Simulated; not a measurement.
# Ga2AsN (ordered alloy on wurtzite lattice): from bands to localised orbitals, part 2 of 4

Where do the localised orbitals of Ga2AsN (ordered alloy on wurtzite lattice) sit, how far are they spread, and how do the settings change that? Plan: PBE, anion s p, 6×6×4; PBE, anion s p, 6×6×2; PBE, anion s p, 12×12×4; PBE, anion p, 6×6×4; PBE, all s p, disentangled, 6×6×4; PBE, cation s and anion p, disentangled, 6×6×4; r2SCAN, anion s p, 6×6×4; r2SCAN, anion p, 6×6×4; r2SCAN, all s p, disentangled, 6×6×4 (level, trial orbitals, Wannier mesh).

Plane waves, PAW. Earlier steps stand in the parts before.

## (5) PBE, anion p, 6×6×4

Contents of input.yaml:

```yaml
crystal:
  lattice:
    - [3.5830262622, 0.0, 0.0]
    - [-1.7915131311, 3.1029917655, 0.0]
    - [0.0, 0.0, 6.0045419945]
  atoms:
    - { symbol: "N", position: [0.6666666667, 0.3333333333, -0.0015673629] }
    - { symbol: As, position: [0.3333333333, 0.6666666667, 0.4933170943] }
    - { symbol: Ga, position: [0.6666666667, 0.3333333333, 0.6736064416] }
    - { symbol: Ga, position: [0.3333333333, 0.6666666667, 0.0846438269] }
kpoints:
  mp_grid: { grid: [6, 6, 4] }
  band_path:
    path:
      - [[0.0, 0.0, 0.0], [0.5, 8.641095690827e-17, -5.753684213707e-18], [0.3333333333333, 0.3333333333333, -3.835789475804e-18], [0.0, 0.0, 0.0], [-7.80079729412e-35, 3.90039864706e-35, 0.5], [0.5, 8.692230103649e-17, 0.5], [0.3333333333333, 0.3333333333333, 0.5], [-7.80079729412e-35, 3.90039864706e-35, 0.5]]
      - [[0.5, 8.692230103649e-17, 0.5], [0.5, 8.641095690827e-17, -5.753684213707e-18]]
      - [[0.3333333333333, 0.3333333333333, 0.5], [0.3333333333333, 0.3333333333333, -3.835789475804e-18]]
    npoints: 10
hamiltonian:
  xc: pbe
scf:
  occupations: { method: fermi_dirac, width: 0.02 }
  n_extra_bands: 6
output:
  forces: false
  stress: false
  eigenvalues: true
  wannier:
    kmesh: [6, 6, 4]
    projections: [{ species: "N", l: p, shell: 2 }, { species: As, l: p, shell: 4 }]
    minimise: true
    write_hr: true
    conv_tol: 1.0e-08
    max_iter: 3000
  write_density: true
  write_potential: true
  elf: true
  volumetric_format: npy
```

The run is started by

```console
$ dft run input.yaml --threads 4 --pin off --max-ram 3686MiB --backend cpu --events-out ev --progress --plain --runs-dir out
```

Standard output:

```text
Warning: RAYON_NUM_THREADS=4 ignored (pool sized by the plan → 4); use --threads N
scf.n_extra_bands = 6 over 23 filled bands (N_el = 46.0): the run solves 29 bands
Engine: dft, aarch64-unknown-linux-gnu
Pseudopotentials: kind: paw
Pseudopotential: N, paw, valence charge 5, recommended cutoff 420 eV (normal), N.paw
Pseudopotential: As, paw, valence charge 15, recommended cutoff 420 eV (normal), As.paw
Pseudopotential: Ga, paw, valence charge 13, recommended cutoff 420 eV (normal), Ga.paw
Functional definition: PBE
  parameter kappa = 0.804
  parameter beta = 0.06672455060314922
  exchange = pbe_x(kappa = kappa, mu = beta*pi^2/3)
  correlation = pbe_c(beta = beta)
Crystal: 4 atoms, lattice volume = 66.759 Å³
Basis set: ecut = 420 eV, 1287 PW (Γ)
Bands: 29, of which v1, the nominal top of the filled ones, is band 23 counted from 1 (22 counted from 0)
Symmetry: 6 space group operations
Space group: P3m1 (ITA 156), of the structure as read, at distance tolerance 4.1e-5 Å
k-points: 24 of 144 (time reversal used)
Non-local potential: N, projectors of the file, l = 0: 2, l = 1: 2, l = 2: 1
Non-local potential: As, projectors of the file, l = 0: 2, l = 1: 2, l = 2: 3, l = 3: 1
Non-local potential: Ga, projectors of the file, l = 0: 2, l = 1: 2, l = 2: 3, l = 3: 1
PAW form: soft (Blöchl's): semilocal exchange-correlation on the pseudo side does not see the compensation charge
PAW one-centre angular grid: N, 110 points (default); XC on 64 Gauss nodes
PAW one-centre angular grid: As, 590 points (default); XC on 64 Gauss nodes
PAW one-centre angular grid: Ga, 590 points (default); XC on 64 Gauss nodes
Initial density: superposition of atomic densities (neutral atoms: chi_scale 0, normalization atom), corrected by the library's trained network
Initial wavefunctions: pseudopotential atomic-orbital guess
Functional: x = pbe(κ = 0.804, μ = 0.2195149727645171), c = pbe(β = 0.06672455060314922)
SCF iter   1: F=—  HF=-12806.320390 eV  |F-HF|=—  |Δ(HF+E_count)|=         —  Δρ=2.63e-3  dr2=7.65e-3  ethr=1.77e-3  ⟨swp⟩=6.0  Hψ=3016  notcnv=0
preconditioner: auto → LDOS  [insulator: Δε(μ)=0.316 eV  Ē_g=15.640 eV  σ=0.020 eV  W_gap=0.83  n_scr=22 (ndim 8)  ℏωp=27.3 eV  f_vac=0.032  D(μ)=0.58/eV (n_scr^D=2)  ε∞_Penn≈4.0  β→1.0]
SCF iter   2: F=—  HF=-12806.320826 eV  |F-HF|=—  |Δ(HF+E_count)|=   4.35e-4  Δρ=1.72e-3  dr2=5.07e-3  ethr=1.66e-5  ⟨swp⟩=2.8  Hψ=1343  notcnv=0  defer=35
SCF iter   3: F=—  HF=-12806.319594 eV  |F-HF|=—  |Δ(HF+E_count)|=   1.23e-3  Δρ=4.79e-4  dr2=5.42e-4  ethr=1.10e-5  ⟨swp⟩=2.0  Hψ=1076  notcnv=0  defer=35
SCF iter   4: F=—  HF=-12806.319456 eV  |F-HF|=—  |Δ(HF+E_count)|=   1.38e-4  Δρ=9.97e-5  dr2=1.07e-5  ethr=1.18e-6  ⟨swp⟩=2.0  Hψ=963  notcnv=0  defer=35
SCF iter   5: F=—  HF=-12806.319462 eV  |F-HF|=—  |Δ(HF+E_count)|=   5.29e-6  Δρ=3.24e-5  dr2=5.26e-7  ethr=2.33e-8  ⟨swp⟩=2.9  Hψ=1182  notcnv=0  defer=35
SCF iter   6: F=-12806.319462 eV  HF=-12806.319462 eV  |F-HF|=5.42e-8  |Δ(HF+E_count)|=   1.63e-7  Δρ=1.20e-5  dr2=9.44e-8  ethr=2.17e-10  ⟨swp⟩=7.0  Hψ=2579  notcnv=0
SCF 1 converged in 6 iterations: F = -12806.319462 eV  dr2 = 9.44e-8
NSCF: frozen V_eff on 93 k-points
NSCF: frozen V_eff on 26 k-points
the Wannier pass solved 26 of the 144 points of its mesh, and has the states at the others by symmetry: states obtained by the crystal's operations at points that were solved too leave a residual of 2.28e-13 eV (read by the count's bands and the next), within 5.56e-6 eV
NSCF: frozen V_eff on 26 k-points
the Wannier pass solved 26 of the 144 points of its mesh, and has the states at the others by symmetry: states obtained by the crystal's operations at points that were solved too leave a residual of 1.53e-13 eV (read by the count's bands and the next), within 5.56e-6 eV
SCF converged after 6 iterations
Free energy (F): -12806.319462 eV
Harris-Foulkes:  -12806.319462 eV  (|F-HF|=5.42e-8)
Internal energy: -12806.318603 eV  (E = F + TS)
E sigma→0 (E₀):  -12806.319032 eV
Entropy (-TS):   -0.000859 eV (-0.215 meV/atom)
Fermi energy:    9.786836 eV
--- Per-component energies (eV) ---
  E_band       = -310.028105
  E_kinetic    = 463.887782
  E_local      = -5850.502330  (includes V_loc(G=0)·N_el)
  E_nonlocal   = 227.836803
  E_hartree    = 2867.459764
  E_xc         = -277.040063
  E_vxc        = -271.243658  (∫ρ·V_xc dr)
  E_paw        = -5943.200282  (= ΣΔE_a)
  E_vpaw       = -614.933643  (= ΣTr[D̂ρ^β])
  E_aug_tail   = -0.000137  (compensation charges beyond the density's cutoff)
  E_ewald      = -4294.760140
  E_smearing   = -0.000859  (= −TS)
  E_closure    = -0.000000  (closes the sum)
  Σ components = -12806.319462   (vs F -12806.319462, Δ=0.00e0)
--- Band table (eV; the first three rows and the last of 24) ---
  k-point 0: bands = ["-25.4897", "-25.4818", "-25.4818", "-25.4534", "-25.4534", "-6.5295", "-5.7153", "-5.7153", "-5.6699", "-5.6449", "-5.6449", "-5.2473", "-5.2473", "-5.1118", "-5.1118", "-4.9742", "-2.7506", "2.0110", "6.9655", "6.9655", "8.0771", "8.3136", "10.2856", "10.2856", "13.1288", "14.8509", "14.8509", "15.3557", "16.8136"]
  k-point 1: bands = ["-25.4897", "-25.4818", "-25.4818", "-25.4534", "-25.4534", "-6.5194", "-5.7152", "-5.7152", "-5.6454", "-5.6454", "-5.6429", "-5.2469", "-5.2469", "-5.1121", "-5.1121", "-4.8990", "-3.0797", "2.7627", "6.4387", "6.9929", "6.9929", "9.5068", "10.2219", "10.2219", "13.3985", "14.1941", "14.9924", "14.9924", "16.3524"]
  k-point 2: bands = ["-25.4897", "-25.4818", "-25.4818", "-25.4534", "-25.4534", "-6.5097", "-5.7151", "-5.7151", "-5.6458", "-5.6458", "-5.6174", "-5.2464", "-5.2464", "-5.1123", "-5.1123", "-4.7908", "-3.4081", "4.2421", "4.7172", "7.0211", "7.0211", "10.0821", "10.1577", "10.1577", "13.2084", "13.9001", "15.2849", "15.2849", "15.8051"]
  k-point 23: bands = ["-25.4864", "-25.4831", "-25.4825", "-25.4506", "-25.4504", "-6.4439", "-5.7545", "-5.7012", "-5.6631", "-5.6115", "-5.3927", "-5.3128", "-5.2032", "-5.1455", "-5.1424", "-3.7844", "-0.7238", "2.2861", "2.7181", "4.4877", "5.4674", "6.6102", "7.7729", "12.0638", "12.3610", "13.2087", "14.1134", "15.7561", "18.1253"]
Wannier search: line search 1 of at most 3000: gauge-dependent spread (as the search counts it) 0.6002777 Å², largest recent change 1.7e-1 Å² and fall left 2.7e-4 Å² against conv_tol 1.0e-8 Å², 0 stops escaped
```

It took 4.9 s on 4 threads of Arm Neoverse V2, shared host; peak memory 0.41 GiB.

wannier.win, as written (k points left out):

```
! dft wannier90 interface
! projections by site (counted from 0) and shell: 0 2P, 1 4P
! states of the run's bands (counted from 1): combinations of 18-24
! their least projectability: 0.5574
num_bands = 6
num_wann  = 6
num_iter  = 2000
conv_tol = 1e-8
conv_window = 5
guiding_centres = true
write_hr = true

begin unit_cell_cart
Ang
  3.5830262622046174  0.0  0.0
  -1.7915131311023087  3.1029917654960015  0.0
  0.0  0.0  6.0045419945
end unit_cell_cart

begin atoms_frac
N  0.6666666666666666  0.33333333333333326  -0.0015673629
As  0.3333333333333333  0.6666666666666666  0.4933170943
Ga  0.6666666666666666  0.33333333333333326  0.6736064416
Ga  0.3333333333333333  0.6666666666666666  0.0846438269
end atoms_frac

mp_grid = 6 6 4
```

wannier.win names the bands that the functions span: combinations of 18-24 (counted from 1; 23 are filled by count, though the bands overlap). Combinations are drawn from entangled bands, so such a model needn't follow any one band.

The head of wannier.spreads.toml:

```toml
omega_i_ang2 = 14.212212649513376
omega_d_ang2 = 0.022853331138026643
omega_od_ang2 = 0.5727000028031528
omega_total_ang2 = 14.807765983454555
least_projectability = 0.5574268571773286
b_vectors_match_mmn = true
n_iter = 43
converged = true
rejected_fitted_steps = 0
```

The functions (centres in Å, on-site energies from the highest level of the last filled band):

```csv
n,x,y,z,spread (Å²),on-site (eV),nearest atoms,distance (Å)
1,1.830,1.056,-0.197,2.014,-5.004,N1,0.19
2,1.689,1.164,0.026,1.887,-5.208,N1,0.17
3,1.852,0.881,0.026,1.887,-5.208,N1,0.17
4,0.033,2.050,2.656,3.083,-4.763,As2,0.31
5,-0.143,1.871,3.247,2.968,-3.841,As2,0.37
6,0.101,2.290,3.247,2.969,-3.841,As2,0.37
```

The largest hoppings ⟨m, 0|H|n, R⟩, one of each Hermitian pair (signs follow the phases of the functions):

```csv
m,n,R,distance (Å),t (eV)
6,6,0 1 0,3.58,1.054
5,5,1 0 0,3.58,1.053
6,5,1 1 0,3.10,0.789
4,3,0 1 0,3.26,-0.756
2,4,0 0 0,3.23,-0.723
1,4,1 0 0,3.51,0.676
4,1,0 0 1,3.76,0.607
3,3,1 1 0,3.58,0.597
2,2,1 0 0,3.58,0.597
6,1,0 1 1,3.17,0.584
5,5,1 1 0,3.58,0.558
6,6,1 1 0,3.58,0.555
4,1,0 1 1,3.79,0.517
2,3,0 1 0,3.26,-0.512
```

Interpolated bands at the corners of the path, eV from the highest level of the last filled band:

```csv
point,e1,e2,e3,e4,e5,e6
Γ,-8.26,-3.32,-3.32,-1.98,0.00,0.00
M,-7.92,-6.85,-5.61,-4.43,-3.86,-1.72
K,-7.17,-7.10,-6.24,-4.66,-4.31,-4.01
Γ,-8.26,-3.32,-3.32,-1.98,0.00,0.00
A,-6.04,-5.57,-3.26,-3.26,-0.13,-0.13
L,-8.20,-7.74,-4.27,-4.06,-3.10,-2.08
H,-8.00,-7.54,-5.80,-4.82,-3.68,-2.51
A,-6.04,-5.57,-3.26,-3.26,-0.13,-0.13
L,-8.20,-7.74,-4.27,-4.06,-3.10,-2.08
M,-7.92,-6.85,-5.61,-4.43,-3.86,-1.72
H,-8.00,-7.54,-5.80,-4.82,-3.68,-2.51
K,-7.17,-7.10,-6.24,-4.66,-4.31,-4.01
```

Along the path each interpolated band stays within 0.10, 0.20, 0.08, 0.41, 0.31, 0.06 eV of the nearest computed level, from the lowest band up.

## (6) PBE, all s p, disentangled, 6×6×4

input.yaml, as its differences from that of step 5:

```diff
@@ -22,3 +22,3 @@
   occupations: { method: fermi_dirac, width: 0.02 }
-  n_extra_bands: 6
+  n_extra_bands: 16
 output:
@@ -29,3 +29,9 @@
     kmesh: [6, 6, 4]
-    projections: [{ species: "N", l: p, shell: 2 }, { species: As, l: p, shell: 4 }]
+    projections:
+      - { species: "N", l: s, shell: 2 }
+      - { species: "N", l: p, shell: 2 }
+      - { species: As, l: s, shell: 4 }
+      - { species: As, l: p, shell: 4 }
+      - { species: Ga, l: s, shell: 4 }
+      - { species: Ga, l: p, shell: 4 }
     minimise: true
@@ -34,2 +40,3 @@
     max_iter: 3000
+    disentanglement: { window: [-15.71, 26.29], frozen_window: [2.29, 11.79] }
   write_density: true
```

The run is started by

```console
$ dft run input.yaml --threads 4 --pin off --max-ram 3686MiB --backend cpu --events-out ev --progress --plain --runs-dir out
```

Standard output:

```text
Warning: RAYON_NUM_THREADS=4 ignored (pool sized by the plan → 4); use --threads N
scf.n_extra_bands = 16 over 23 filled bands (N_el = 46.0): the run solves 39 bands
[... 10 set-up lines as earlier in the session ...]
Crystal: 4 atoms, lattice volume = 66.759 Å³
Basis set: ecut = 420 eV, 1287 PW (Γ)
Bands: 39, of which v1, the nominal top of the filled ones, is band 23 counted from 1 (22 counted from 0)
[... 2 set-up lines as earlier in the session ...]
k-points: 24 of 144 (time reversal used)
[... 10 set-up lines as earlier in the session ...]
SCF iter   1: F=—  HF=-12806.320397 eV  |F-HF|=—  |Δ(HF+E_count)|=         —  Δρ=2.66e-3  dr2=7.73e-3  ethr=1.77e-3  ⟨swp⟩=6.0  Hψ=4350  notcnv=0  defer=49
preconditioner: auto → LDOS  [insulator: Δε(μ)=0.316 eV  Ē_g=20.784 eV  σ=0.020 eV  W_gap=0.83  n_scr=22 (ndim 8)  ℏωp=27.3 eV  f_vac=0.032  D(μ)=0.58/eV (n_scr^D=2)  ε∞_Penn≈2.7  β→1.0]
SCF iter   2: F=—  HF=-12806.320794 eV  |F-HF|=—  |Δ(HF+E_count)|=   3.97e-4  Δρ=1.74e-3  dr2=4.93e-3  ethr=1.68e-5  ⟨swp⟩=2.8  Hψ=1697  notcnv=0  defer=210
SCF iter   3: F=—  HF=-12806.319594 eV  |F-HF|=—  |Δ(HF+E_count)|=   1.20e-3  Δρ=4.74e-4  dr2=5.37e-4  ethr=1.07e-5  ⟨swp⟩=2.2  Hψ=1214  notcnv=0  defer=210
SCF iter   4: F=—  HF=-12806.319457 eV  |F-HF|=—  |Δ(HF+E_count)|=   1.37e-4  Δρ=9.71e-5  dr2=9.82e-6  ethr=1.17e-6  ⟨swp⟩=2.0  Hψ=1036  notcnv=0  defer=210
SCF iter   5: F=—  HF=-12806.319462 eV  |F-HF|=—  |Δ(HF+E_count)|=   4.91e-6  Δρ=3.08e-5  dr2=5.07e-7  ethr=2.13e-8  ⟨swp⟩=2.9  Hψ=1239  notcnv=0  defer=210
SCF iter   6: F=-12806.319462 eV  HF=-12806.319462 eV  |F-HF|=5.42e-8  |Δ(HF+E_count)|=   2.51e-7  Δρ=1.18e-5  dr2=8.90e-8  ethr=2.17e-10  ⟨swp⟩=8.7  Hψ=4491  notcnv=0
SCF 1 converged in 6 iterations: F = -12806.319462 eV  dr2 = 8.90e-8
NSCF: frozen V_eff on 93 k-points
NSCF: frozen V_eff on 26 k-points
the Wannier pass solved 26 of the 144 points of its mesh, and has the states at the others by symmetry: states obtained by the crystal's operations at points that were solved too leave a residual of 2.93e-13 eV (read by the count's bands and the next), within 5.56e-6 eV
NSCF: frozen V_eff on 26 k-points
the Wannier pass solved 26 of the 144 points of its mesh, and has the states at the others by symmetry: states obtained by the crystal's operations at points that were solved too leave a residual of 3.43e-13 eV (read by the count's bands and the next), within 5.56e-6 eV
SCF converged after 6 iterations
Free energy (F): -12806.319462 eV
Harris-Foulkes:  -12806.319462 eV  (|F-HF|=5.42e-8)
Internal energy: -12806.318603 eV  (E = F + TS)
E sigma→0 (E₀):  -12806.319032 eV
Entropy (-TS):   -0.000859 eV (-0.215 meV/atom)
Fermi energy:    9.786842 eV
--- Per-component energies (eV) ---
  E_band       = -310.028569
  E_kinetic    = 463.887763
  E_local      = -5850.502477  (includes V_loc(G=0)·N_el)
  E_nonlocal   = 227.836456
  E_hartree    = 2867.460000
  E_xc         = -277.040080
  E_vxc        = -271.243678  (∫ρ·V_xc dr)
  E_paw        = -5943.199988  (= ΣΔE_a)
  E_vpaw       = -614.933599  (= ΣTr[D̂ρ^β])
  E_aug_tail   = -0.000137  (compensation charges beyond the density's cutoff)
  E_ewald      = -4294.760140
  E_smearing   = -0.000859  (= −TS)
  E_closure    = 0.000000  (closes the sum)
  Σ components = -12806.319462   (vs F -12806.319462, Δ=0.00e0)
--- Band table (eV; the first three rows and the last of 24) ---
  k-point 0: bands = ["-25.4898", "-25.4819", "-25.4819", "-25.4535", "-25.4535", "-6.5295", "-5.7153", "-5.7153", "-5.6699", "-5.6449", "-5.6449", "-5.2473", "-5.2473", "-5.1118", "-5.1118", "-4.9742", "-2.7507", "2.0110", "6.9655", "6.9655", "8.0771", "8.3136", "10.2856", "10.2856", "13.1288", "14.8509", "14.8509", "15.3557", "16.8136", "16.8136", "17.5868", "19.0898", "19.6135", "19.6135", "20.4763", "21.9953", "21.9953", "22.2902", "25.7550"]
  k-point 1: bands = ["-25.4898", "-25.4819", "-25.4819", "-25.4535", "-25.4535", "-6.5194", "-5.7152", "-5.7152", "-5.6453", "-5.6453", "-5.6429", "-5.2469", "-5.2469", "-5.1121", "-5.1121", "-4.8990", "-3.0797", "2.7627", "6.4387", "6.9930", "6.9930", "9.5068", "10.2219", "10.2219", "13.3985", "14.1941", "14.9924", "14.9924", "16.3524", "16.3524", "17.9394", "19.2754", "20.3106", "20.3106", "21.1121", "22.7242", "22.7242", "22.7255", "25.2991"]
  k-point 2: bands = ["-25.4898", "-25.4819", "-25.4819", "-25.4535", "-25.4535", "-6.5097", "-5.7151", "-5.7151", "-5.6458", "-5.6458", "-5.6173", "-5.2464", "-5.2464", "-5.1123", "-5.1123", "-4.7908", "-3.4081", "4.2421", "4.7172", "7.0211", "7.0211", "10.0821", "10.1577", "10.1577", "13.2084", "13.9001", "15.2849", "15.2849", "15.8051", "15.8051", "17.5879", "19.6617", "21.3336", "21.3372", "21.3372", "23.2812", "23.2812", "23.9864", "24.4206"]
  k-point 23: bands = ["-25.4864", "-25.4831", "-25.4826", "-25.4507", "-25.4504", "-6.4439", "-5.7544", "-5.7012", "-5.6631", "-5.6115", "-5.3927", "-5.3128", "-5.2032", "-5.1455", "-5.1424", "-3.7844", "-0.7238", "2.2861", "2.7181", "4.4877", "5.4674", "6.6102", "7.7729", "12.0638", "12.3610", "13.2087", "14.1134", "15.7561", "18.1254", "18.5478", "18.7732", "19.8622", "20.0452", "20.7563", "24.4643", "24.5463", "26.1856", "27.7459", "28.7004"]
Wannier search: line search 1 of at most 3000: gauge-dependent spread (as the search counts it) 8.7360531 Å², largest recent change 4.0e0 Å² and fall left 2.7e-2 Å² against conv_tol 1.0e-8 Å², 0 stops escaped
```

Wall time 9.7 s (4 threads of Arm Neoverse V2, shared host); peak memory 0.52 GiB.

The windows are typed on the program's own energy scale, on which the last band filled by count tops at 10.29 eV (the bands overlap, so it is not filled everywhere).

The head of wannier.spreads.toml:

```toml
omega_i_ang2 = 19.293735391850703
omega_d_ang2 = 0.05694071044341381
omega_od_ang2 = 2.571034921695806
omega_total_ang2 = 21.92171102398992
least_projectability = 0.7134257247888822
b_vectors_match_mmn = true
n_iter = 50
converged = true
rejected_fitted_steps = 1
dis_converged = true
dis_n_iter = 255
dis_n_moved = 0
dis_level_miss = 0.0043143306302908056
```

The functions (centres in Å, on-site energies from the highest level of the last filled band):

```csv
n,x,y,z,spread (Å²),on-site (eV),nearest atoms,distance (Å)
1,1.792,1.034,-0.445,0.828,-6.359,N1,0.44
2,1.535,0.886,0.103,0.731,-4.443,N1,0.32
3,2.048,0.886,0.103,0.731,-4.443,N1,0.32
4,1.792,1.330,0.103,0.731,-4.443,N1,0.32
5,0.550,2.386,2.731,1.455,-1.686,As2,0.68
6,0.000,2.069,3.588,1.520,-1.628,As2,0.63
7,-0.550,2.386,2.731,1.455,-1.686,As2,0.68
8,0.000,1.433,2.731,1.455,-1.686,As2,0.68
9,1.085,0.627,4.247,1.705,1.345,Ga3,0.84
10,-0.654,2.446,0.774,1.502,1.943,Ga4,0.80
11,1.792,1.034,3.158,1.796,1.645,Ga3,0.89
12,2.498,0.627,4.247,1.705,1.345,Ga3,0.84
13,1.792,1.850,4.247,1.705,1.345,Ga3,0.84
14,0.000,2.069,-0.271,1.597,1.348,Ga4,0.78
15,0.654,2.446,0.774,1.502,1.943,Ga4,0.80
16,0.000,1.314,0.774,1.502,1.943,Ga4,0.80
```

The largest hoppings ⟨m, 0|H|n, R⟩, one of each Hermitian pair (signs follow the phases of the functions):

```csv
m,n,R,distance (Å),t (eV)
1,3,0 0 0,0.62,-3.212
1,4,0 0 0,0.62,-3.212
1,2,0 0 0,0.62,-3.212
5,6,0 0 0,1.07,-2.599
6,8,0 0 0,1.07,2.599
6,7,0 0 0,1.07,2.599
9,1,0 0 1,1.55,-2.539
12,1,0 0 1,1.55,-2.539
13,1,0 0 1,1.55,-2.539
2,3,0 0 0,0.51,-2.514
3,4,0 0 0,0.51,-2.514
2,4,0 0 0,0.51,-2.514
7,8,0 0 0,1.10,-2.458
5,7,0 0 0,1.10,2.458
```

Interpolated bands at the corners of the path, eV from the highest level of the last filled band (the lowest 8 left out):

```csv
point,e9,e10,e11,e12,e13,e14,e15,e16
Γ,0.00,3.08,4.75,4.75,5.34,6.62,6.62,7.51
M,0.74,2.25,3.23,4.92,5.77,7.13,8.57,9.20
K,1.66,2.65,4.27,6.02,6.24,7.06,8.63,9.35
Γ,0.00,3.08,4.75,4.75,5.34,6.62,6.62,7.51
A,-0.13,2.97,3.80,5.39,5.39,5.93,5.93,8.28
L,0.43,1.42,2.84,3.86,6.20,6.49,8.86,9.80
H,1.84,2.12,3.09,3.86,6.05,7.85,8.56,10.18
A,-0.13,2.97,3.80,5.39,5.39,5.93,5.93,8.28
L,0.43,1.42,2.84,3.86,6.20,6.49,8.86,9.80
M,0.74,2.25,3.23,4.92,5.77,7.13,8.57,9.20
H,1.84,2.12,3.09,3.86,6.05,7.85,8.56,10.18
K,1.66,2.65,4.27,6.02,6.24,7.06,8.63,9.35
```

Along the path each interpolated band stays within 0.49, 0.05, 0.00, 0.01, 0.00, 0.01, 0.01, 0.02, 0.15, 0.47, 0.58, 0.71 and so on, 0.97 at most for the rest, eV of the nearest computed level, from the lowest band up; bands outside the frozen window needn't match, and between the mesh's points a coarse mesh lets the others stray too.

[end of part 2 of 4]
